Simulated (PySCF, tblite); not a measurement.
# C₆H₁₀BF₃: geometry, infrared bands and NMR shifts

Wanted: the infrared bands and NMR shifts of C₆H₁₀BF₃ (`C[C@@H](/C=C\CCF)B(F)F`), by calculation.

Programs: tblite 0.8.0 and PySCF 2.14.0, with density-fitted response routines of our own. Each step states its level of theory. These are calculated values for one molecule in the gas phase, unless marked as measured. Atoms are numbered from 0 throughout.

## 1. The molecule as given

20 atoms, charge 0, multiplicity 1; geometry from: force field or distance geometry start.

Bonds of the start (Å): C0–C1 1.49, C1–C2 1.46, C2–C3 1.31, C3–C4 1.49, C4–C5 1.52, C5–F6 1.38, C1–B7 1.61, B7–F8 1.46, B7–F9 1.45, C0–H10 1.12, C0–H11 1.13, C0–H12 1.10, C1–H13 1.13, C2–H14 1.11, C3–H15 1.09, C4–H16 1.08, C4–H17 1.12, C5–H18 1.11, C5–H19 1.10.

## 2. Geometry optimisation with GFN2-xTB

The job: settings as JSON, then the geometry in Å.

```
{"job": {"kind": "relax", "xc": "GFN2-xTB", "basis": "xTB"}, "charge": 0, "multiplicity": 1}
C      1.191600    -1.446200    -0.497400
C      1.422000     0.013100    -0.692400
C      0.350400     0.756300    -1.354500
C     -0.839900     0.972900    -0.840600
C     -1.231200     0.471700     0.503100
C     -2.426700    -0.454700     0.371200
F     -2.060900    -1.512700    -0.436200
B      1.956300     0.774300     0.626700
F      3.254200     0.313700     1.102500
F      1.783200     2.211900     0.572300
H      2.127700    -1.999700    -0.759600
H      0.471900    -1.761900    -1.312100
H      0.900600    -1.786100     0.506100
H      2.304900     0.084200    -1.398100
H      0.509500     1.189800    -2.361700
H     -1.590700     1.537700    -1.394300
H     -0.440300     0.089900     1.136100
H     -1.640800     1.365100     1.048300
H     -2.742400    -0.857100     1.359300
H     -3.304400     0.048600    -0.065700
```

Run with:

```bash
> OMP_NUM_THREADS=1 python probes_run.py task.json out
```

The driver reads the jobs from task.json and runs them one after another.

The log of the run:

```text
step      E/eV     max force
  0    -908.74056    4.147
  1    -909.46574    2.694
  2    -909.76381    2.308
  3    -909.87975    1.119
  4    -909.98069    0.879
  5    -909.99926    0.532
  6    -910.02492    0.500
  7    -910.04424    0.473
  8    -910.05748    0.270
  9    -910.06611    0.205
 10    -910.07362    0.226
 11    -910.08098    0.334
 12    -910.08804    0.276
 13    -910.09321    0.156
 14    -910.09686    0.154
 15    -910.10020    0.148
 16    -910.10359    0.157
 17    -910.10678    0.140
 18    -910.10967    0.133
 19    -910.11231    0.135
 20    -910.11465    0.147
 21    -910.11658    0.115
 22    -910.11824    0.107
 23    -910.11993    0.120
 24    -910.12161    0.106
 25    -910.12293    0.092
 26    -910.12380    0.062
 27    -910.12449    0.069
 28    -910.12519    0.062
 29    -910.12600    0.069
 30    -910.12691    0.079
 31    -910.12797    0.073
 32    -910.12921    0.090
 33    -910.13046    0.093
 34    -910.13147    0.071
 35    -910.13221    0.067
 36    -910.13293    0.060
 37    -910.13385    0.077
 38    -910.13513    0.093
 39    -910.13675    0.101
 40    -910.13865    0.118
 41    -910.14079    0.116
 42    -910.14331    0.103
 43    -910.14648    0.126
 44    -910.15026    0.164
 45    -910.15429    0.153
 46    -910.15286    0.344
 47    -910.16043    0.214
 48    -910.16469    0.168
 49    -910.16907    0.106
 50    -910.17966    0.220
 51    -910.18268    0.137
 52    -910.18657    0.128
 53    -910.19005    0.118
 54    -910.19416    0.130
 55    -910.19735    0.143
 56    -910.19917    0.183
 57    -910.20098    0.115
 58    -910.20260    0.088
 59    -910.20432    0.085
 60    -910.20525    0.061
 61    -910.20582    0.067
 62    -910.20655    0.065
 63    -910.20765    0.078
 64    -910.20892    0.081
 65    -910.21008    0.075
 66    -910.21098    0.084
 67    -910.21187    0.086
 68    -910.21294    0.099
 69    -910.21450    0.071
 70    -910.21554    0.075
 71    -910.21681    0.087
 72    -910.21836    0.108
 73    -910.22018    0.106
 74    -910.22194    0.104
 75    -910.22352    0.096
 76    -910.22494    0.134
 77    -910.22611    0.101
 78    -910.22713    0.077
 79    -910.22809    0.077
 80    -910.22922    0.090
 81    -910.23030    0.107
 82    -910.23134    0.091
 83    -910.23217    0.065
 84    -910.23293    0.059
 85    -910.23368    0.088
 86    -910.23440    0.096
 87    -910.23505    0.064
 88    -910.23559    0.052
 89    -910.23596    0.037
 90    -910.23620    0.037
 91    -910.23639    0.031
 92    -910.23656    0.035
 93    -910.23671    0.028
 94    -910.23682    0.027
 95    -910.23693    0.024
 96    -910.23706    0.032
 97    -910.23723    0.039
 98    -910.23743    0.035
 99    -910.23763    0.036
100    -910.23784    0.034
101    -910.23810    0.044
102    -910.23840    0.044
103    -910.23867    0.031
104    -910.23885    0.024
105    -910.23897    0.026
106    -910.23907    0.023
107    -910.23913    0.014
108    -910.23917    0.014
109    -910.23919    0.011
110    -910.23921    0.010
```

Relaxation path: (not every step is listed)

| step | energy from step 0 (eV) | largest force (eV/Å) |
| --- | --- | --- |
| 0 | 0.0000 | 4.1465 |
| 1 | -0.7252 | 2.6943 |
| 2 | -1.0233 | 2.3084 |
| 3 | -1.1392 | 1.1188 |
| 4 | -1.2401 | 0.8789 |
| 5 | -1.2587 | 0.5324 |
| 6 | -1.2844 | 0.5000 |
| 7 | -1.3037 | 0.4729 |
| 8 | -1.3169 | 0.2703 |
| 17 | -1.3662 | 0.1395 |
| 26 | -1.3832 | 0.0621 |
| 35 | -1.3917 | 0.0674 |
| 44 | -1.4097 | 0.1644 |
| 53 | -1.4495 | 0.1181 |
| 62 | -1.4660 | 0.0653 |
| 71 | -1.4763 | 0.0871 |
| 80 | -1.4887 | 0.0895 |
| 89 | -1.4954 | 0.0368 |
| 98 | -1.4969 | 0.0349 |
| 105 | -1.4984 | 0.0262 |
| 106 | -1.4985 | 0.0229 |
| 107 | -1.4986 | 0.0145 |
| 108 | -1.4986 | 0.0136 |
| 109 | -1.4986 | 0.0107 |
| 110 | -1.4986 | 0.0103 |

Distances of close pairs at the start and the end, largest changes first:

| bond | before (Å) | after (Å) | change (Å) |
| --- | --- | --- | --- |
| B7–F8 | 1.457 | 1.320 | -0.137 |
| B7–F9 | 1.449 | 1.322 | -0.127 |
| C0–C1 | 1.490 | 1.541 | +0.051 |
| C1–C2 | 1.463 | 1.511 | +0.049 |
| C0–H11 | 1.132 | 1.087 | -0.045 |
| C1–H13 | 1.133 | 1.099 | -0.034 |
| C0–H10 | 1.119 | 1.087 | -0.032 |
| C4–H17 | 1.124 | 1.093 | -0.031 |

The end geometry stands in the next job.

## 3. Infrared spectrum with GFN2-xTB

The job: settings as JSON, then the geometry in Å.

```
{"job": {"kind": "ir", "xc": "GFN2-xTB", "basis": "xTB"}, "charge": 0, "multiplicity": 1}
C      1.414021    -1.451422    -0.905226
C      1.506769     0.085242    -0.836542
C      0.286289     0.689029    -1.492433
C     -0.877930     0.922412    -0.907264
C     -1.217589     0.679341     0.530454
C     -2.353987    -0.328384     0.679826
F     -1.948168    -1.574948     0.268569
B      1.787074     0.634869     0.625333
F      2.182853    -0.119250     1.633616
F      1.743501     1.922497     0.921501
H      2.288096    -1.903724    -0.443905
H      1.352599    -1.778164    -1.940365
H      0.527345    -1.801603    -0.385125
H      2.370844     0.387280    -1.443874
H      0.386551     0.899070    -2.548005
H     -1.692485     1.319388    -1.499332
H     -0.347103     0.306039     1.075019
H     -1.538279     1.615165     0.994823
H     -2.659707    -0.431277     1.726011
H     -3.215842    -0.060882     0.059858
```

The log of the run:

```text
mode    cm-1     km/mol
  1      39.0      2.47
  2      60.4      2.16
  3      70.9      2.04
  4      93.0      3.27
  5     117.4      1.39
  6     154.3      1.18
  7     194.6      1.25
  8     206.0      0.41
  9     286.7      7.10
 10     297.2      2.43
 11     371.4      6.21
 12     412.6     18.27
 13     427.0      3.93
 14     504.5     45.64
 15     550.1     24.04
 16     658.6      5.49
 17     719.2     51.94
 18     768.2     15.21
 19     876.0      6.34
 20     896.7     16.92
 21     923.7      1.50
 22     945.5      4.87
 23    1002.7      8.03
 24    1024.3     50.65
 25    1070.1      5.84
 26    1077.4     37.66
 27    1088.5     29.15
 28    1113.2     11.44
 29    1171.1      6.36
 30    1208.6    103.89
 31    1218.8      3.57
 32    1240.4    108.27
 33    1258.4    207.27
 34    1265.2    155.76
 35    1292.1    115.40
 36    1305.5     40.40
 37    1326.9     14.73
 38    1360.9     16.37
 39    1411.9      2.40
 40    1441.6      2.37
 41    1447.6      2.22
 42    1492.5      6.66
 43    1499.8      7.21
 44    1726.9      6.82
 45    2900.7     26.73
 46    2944.8     23.58
 47    2950.7     24.14
 48    2969.3     35.09
 49    2984.4     55.41
 50    3038.4     26.90
 51    3043.8     27.14
 52    3051.9     21.38
 53    3068.4      8.38
 54    3071.3     63.57
```

The strongest bands and the atoms that carry them (share of the mass-weighted mode):

| cm⁻¹ | km/mol | atoms |
| --- | --- | --- |
| 719 | 51.9 | C1 35 %, B7 15 % |
| 1209 | 103.9 | H13 35 %, B7 27 % |
| 1240 | 108.3 | H13 27 %, B7 23 % |
| 1258 | 207.3 | B7 40 %, H15 16 %, H14 16 %, F8 13 % |
| 1265 | 155.8 | H13 34 %, B7 24 %, C1 15 % |
| 1292 | 115.4 | C1 22 %, H15 20 %, B7 16 % |
| 2984 | 55.4 | H16 86 % |
| 3071 | 63.6 | H14 69 %, H15 18 % |

## 4. Shielding tensors: PBE0/pcSseg-1

Settings changed since step 3:

```diff
@@ -1,2 +1,2 @@
-{"job": {"kind": "ir", "xc": "GFN2-xTB", "basis": "xTB"}, "charge": 0, "multiplicity": 1}
+{"job": {"kind": "nmr", "xc": "PBE0", "basis": "pcSseg-1"}, "charge": 0, "multiplicity": 1}
 C      1.414021    -1.451422    -0.905226
```

Level: GIAO PBE0/pcSseg-1 NMR shielding, non-relativistic, gas phase.

The log of the run:

```text
coarse grid: 17064 points
cycle   1  E = -558.3003937378  dE =  1.130e+00  |g| = 7.851e-01  |ddm| = 3.879e+00
cycle   2  E = -558.2354195826  dE =  6.497e-02  |g| = 1.063e+00  |ddm| = 1.164e+00
cycle   3  E = -558.4085869044  dE = -1.732e-01  |g| = 7.212e-02  |ddm| = 6.618e-01
cycle   4  E = -558.4094429394  dE = -8.560e-04  |g| = 3.511e-02  |ddm| = 7.754e-02
cycle   5  E = -558.4097143219  dE = -2.714e-04  |g| = 6.809e-03  |ddm| = 3.267e-02
cycle   6  E = -558.4097208086  dE = -6.487e-06  |g| = 3.796e-03  |ddm| = 7.716e-03
cycle   7  E = -558.4097241928  dE = -3.384e-06  |g| = 5.333e-04  |ddm| = 3.285e-03
final grid: 166992 points
cycle   8  E = -558.4840800874  dE = -8.094e-05  |g| = 9.372e-03  |ddm| = 3.282e-02
cycle   9  E = -558.4840724230  dE =  7.664e-06  |g| = 1.137e-02  |ddm| = 1.570e-02
cycle  10  E = -558.4841003708  dE = -2.795e-05  |g| = 1.137e-03  |ddm| = 8.414e-03
cycle  11  E = -558.4841005714  dE = -2.007e-07  |g| = 3.252e-04  |ddm| = 1.017e-03
cycle  12  E = -558.4841005900  dE = -1.856e-08  |g| = 1.186e-04  |ddm| = 3.200e-04
cycle  13  E = -558.4841005930  dE = -2.995e-09  |g| = 4.253e-05  |ddm| = 1.215e-04
cycle  14  E = -558.4841005934  dE = -3.979e-10  |g| = 5.817e-06  |ddm| = 3.867e-05
converged SCF energy = -558.4841005934

GIAO shielding tensors (ppm)
atom      isotropic    diamagn.    paramagn.     s11        s22        s33       span
  0 C      168.656     247.675     -79.019    152.578    168.105    185.286     32.709
  1 C      164.121     255.001     -90.880    149.887    166.206    176.269     26.383
  2 C       43.746     255.652    -211.906    -73.703     53.536    151.407    225.110
  3 C       51.335     258.019    -206.685    -57.724     64.539    147.189    204.913
  4 C      148.915     250.762    -101.847    137.880    146.617    162.247     24.366
  5 C      101.675     238.527    -136.852     67.667     85.253    152.104     84.437
  6 F      417.418     476.751     -59.332    374.047    412.717    465.491     91.444
  7 B       71.470     193.741    -122.271     43.017     81.022     90.371     47.353
  8 F      243.834     468.064    -224.230     71.572    283.213    376.717    305.145
  9 F      244.742     468.596    -223.854     74.882    289.142    370.203    295.321
 10 H       30.483      29.756       0.727     25.929     28.040     37.479     11.550
 11 H       30.620      30.026       0.593     26.623     28.126     37.110     10.486
 12 H       30.531      31.614      -1.083     25.406     30.065     36.123     10.717
 13 H       29.865      30.552      -0.687     26.310     27.441     35.844      9.533
 14 H       25.368      32.102      -6.734     22.919     25.715     27.471      4.552
 15 H       25.975      32.102      -6.127     23.785     26.356     27.784      3.999
 16 H       29.544      34.795      -5.252     25.310     29.028     34.294      8.984
 17 H       29.594      30.761      -1.167     25.855     27.404     35.524      9.669
 18 H       26.807      27.497      -0.690     22.491     26.516     31.415      8.924
 19 H       27.029      28.030      -1.002     22.703     26.622     31.762      9.059
```

Wall time 84 s (1 thread of Arm Neoverse N1, shared host); peak memory 1 GiB.

Shifts follow as δ = σ(reference) − σ, with reference shieldings (ppm) from runs at the same level and on the same kind of geometry: ¹H TMS 31.72, ¹³C TMS 186.9, ¹⁹F CFCl3 170.9, ¹¹B BF3·OEt2 100.1. The references are single molecules in the gas phase, so shifts against H2O, NH3, PH3, H3PO4 or CFCl3 are not on the usual liquid scales and can be off by tens of ppm. Atoms listed in one row are averaged.

| atoms | environment | σ (ppm) | δ (ppm) | δ scaled to CDCl3 |
| --- | --- | --- | --- | --- |
| C2 | alkene CH | 43.7 | 143.2 | 137.8 |
| C3 | alkene CH | 51.3 | 135.6 | 130.4 |
| C5 | sp3 CH2 bonded to F | 101.7 | 85.3 | 81.3 |
| C4 | allylic sp3 CH2 | 148.9 | 38.0 | 35.2 |
| C1 | allylic sp3 CH bonded to B | 164.1 | 22.8 | 20.3 |
| C0 | methyl carbon | 168.7 | 18.3 | 15.9 |
| H14 | hydrogen on an alkene CH | 25.37 | 6.35 | 6.09 |
| H15 | hydrogen on an alkene CH | 25.98 | 5.74 | 5.52 |
| H18 | hydrogen on an sp3 CH2 bonded to F | 26.81 | 4.91 | 4.73 |
| H19 | hydrogen on an sp3 CH2 bonded to F | 27.03 | 4.69 | 4.53 |
| H16 | hydrogen on an allylic sp3 CH2 | 29.54 | 2.17 | 2.15 |
| H17 | hydrogen on an allylic sp3 CH2 | 29.59 | 2.12 | 2.11 |
| H13 | hydrogen on an allylic sp3 CH bonded to B | 29.87 | 1.85 | 1.85 |
| H10, H11, H12 | hydrogen on a methyl carbon | 30.54 | 1.17 | 1.21 |
| F8, F9 | fluorine bonded to B | 244.3 | -73.3 | – |
| F6 | fluorine on an sp3 carbon | 417.4 | -246.5 | – |
| B7 | boron bonded to C, 2 F | 71.5 | 28.6 | – |

The scaled column applies a straight-line fit of computed shieldings to shifts measured in CDCl3, and one for carbons that bear F (root-mean-square error 0.16 ppm for H, 1.9 ppm for C).

The run also stored atomic charges by several schemes (e):

| atoms | Mulliken | IAO | Hirshfeld | ESP fit |
| --- | --- | --- | --- | --- |
| C0 | -0.22 | -0.41 | -0.12 | -0.43 |
| C1 | -0.53 | -0.30 | -0.10 | 0.27 |
| C2 | -0.10 | -0.14 | -0.04 | -0.53 |
| C3 | -0.16 | -0.16 | -0.05 | -0.09 |
| C4 | -0.28 | -0.27 | -0.07 | -0.10 |
| C5 | 0.18 | 0.05 | 0.03 | 0.12 |
| F6 | -0.33 | -0.33 | -0.11 | -0.24 |
| B7 | 0.82 | 0.71 | 0.30 | 0.52 |
| F8, F9 | -0.29 | -0.31 | -0.14 | -0.27 |

Mayer bond orders: C0–C1 1.01, C1–C2 1.02, C2–C3 1.97, C3–C4 1.02, C4–C5 1.04, C5–F6 0.89, C1–B7 0.93, B7–F8 1.09, B7–F9 1.11.

## 5. Results

```
                                                                 quantity                                               value
                                strongest single infrared mode (GFN2-xTB)                               1258 cm⁻¹, 207 km/mol
                                             zero-point energy (GFN2-xTB)                                       96.7 kcal/mol
                                   ¹³C shifts against TMS (PBE0/pcSseg-1)            143.2, 135.6, 85.3, 38.0, 22.8, 18.3 ppm
   ¹H shifts against TMS (PBE0/pcSseg-1, means over atoms taken as alike)  6.35, 5.74, 4.91, 4.69, 2.17, 2.12, 1.85, 1.17 ppm
¹⁹F shifts against CFCl3 (PBE0/pcSseg-1, means over atoms taken as alike)                                   -73.3, -246.5 ppm
                              ¹¹B shifts against BF3·OEt2 (PBE0/pcSseg-1)                                            28.6 ppm
```

In words: Over 110 steps the energy fell by 1.499 eV; of the close pairs, B7–F8 changed most, 1.457 to 1.320 Å. No mode is imaginary among the 54: a minimum at this level. The strongest single mode, at 1258 cm⁻¹, has its largest shares on B7, H15, H14 and F8 (the list is cut at 4 atoms). Unscaled tight-binding wavenumbers are off by several per cent, some by more. Its intensities can rank the bands wrongly. At PBE0/pcSseg-1: The largest span, 300 ppm, is at F8, F9, where the paramagnetic term is -224 ppm.
